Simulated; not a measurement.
# CaZrN2: one candidate of a structure search, part 2 of 4

Aim: relax a trial structure of CaZrN2 and see where it ends.

DFT PBE, scalar-relativistic, plane waves, PAW. Earlier steps stand in the parts before.

## (4) Spin check on a coarse mesh

The input, input.yaml:

```yaml
crystal:
  lattice:
    - [4.3963263263, 0.0, 0.0]
    - [0.0, 4.638524387, 0.0]
    - [0.0, 0.0, 3.3561266264]
  atoms:
    - { symbol: Ca, position: [0.5, 0.0, 0.8015481368] }
    - { symbol: Zr, position: [0.0, 0.5, 0.2769647541], spin: 1.0 }
    - { symbol: "N", position: [0.339370916, 0.5, 0.8496257245] }
    - { symbol: "N", position: [0.660629084, 0.5, 0.8496257245] }
basis:
  ecutwfc: 420
kpoints:
  mp_grid: { grid: [4, 4, 6] }
hamiltonian:
  xc: pbe
scf:
  occupations: { method: gaussian, width: 0.1 }
  lower_state_search: "off"
output:
  forces: true
  stress: true
  eigenvalues: true
  populations: true
magnetization:
  spin_polarized: true
```

On the command line:

```bash
> dft run input.yaml --threads 1 --pin off --max-ram 2560MiB --backend cpu --events-out ev --progress --plain --runs-dir out
```

The program printed, shortened:

```text
[...]
SCF converged after 16 iterations
Magnetization: -0.0000 μB (16.0000 up, 16.0000 down)
Absolute magnetization: 0.0000 μB (∫|ρ↑−ρ↓|, with the PAW one-centre terms)
Spin contamination: 0.0000 ħ² per cell (⟨S²⟩ above its minimum at these occupations)
[...]
       -0.000000      -0.017370       0.000000
        0.000000       0.000000       0.263310
  P = ⅓ Tr σ = -0.0360 GPa (-0.360 kbar)
--- Band table (eV; the first three rows and the last of 72) ---
[... band rows left out ...]
[...]
--- Löwdin populations: 4 sites ---
  site symbol       q [e]    m [muB]
     0     Ca      8.6313    -0.0000
     1     Zr     11.5530    -0.0000
     2      N      5.6584     0.0000
     3      N      5.6584     0.0000
  spilling = 0.015592 (of n_electrons = 32.000000)
```

Run time: 13 s. Hardware: 1 thread of Intel Xeon Platinum 8488C (Sapphire Rapids), shared host; peak memory 0.47 GiB.

Site by site:

```tsv
atom	Löwdin electrons
Ca1	8.63
Zr2	11.55
N3	5.66
N4	5.66
```

The Löwdin counts miss 0.50 of the 32 electrons, which the atomic orbitals do not span, so they are no charges.

The same cell is solved with trial moments on Zr. The largest site moment that stays is 0.00 μB and the cell's total 0.00 μB. The workflow keeps spin only above 0.25 μB on a site, so the next run goes without spin.

(Continued in part 3 of 4.)
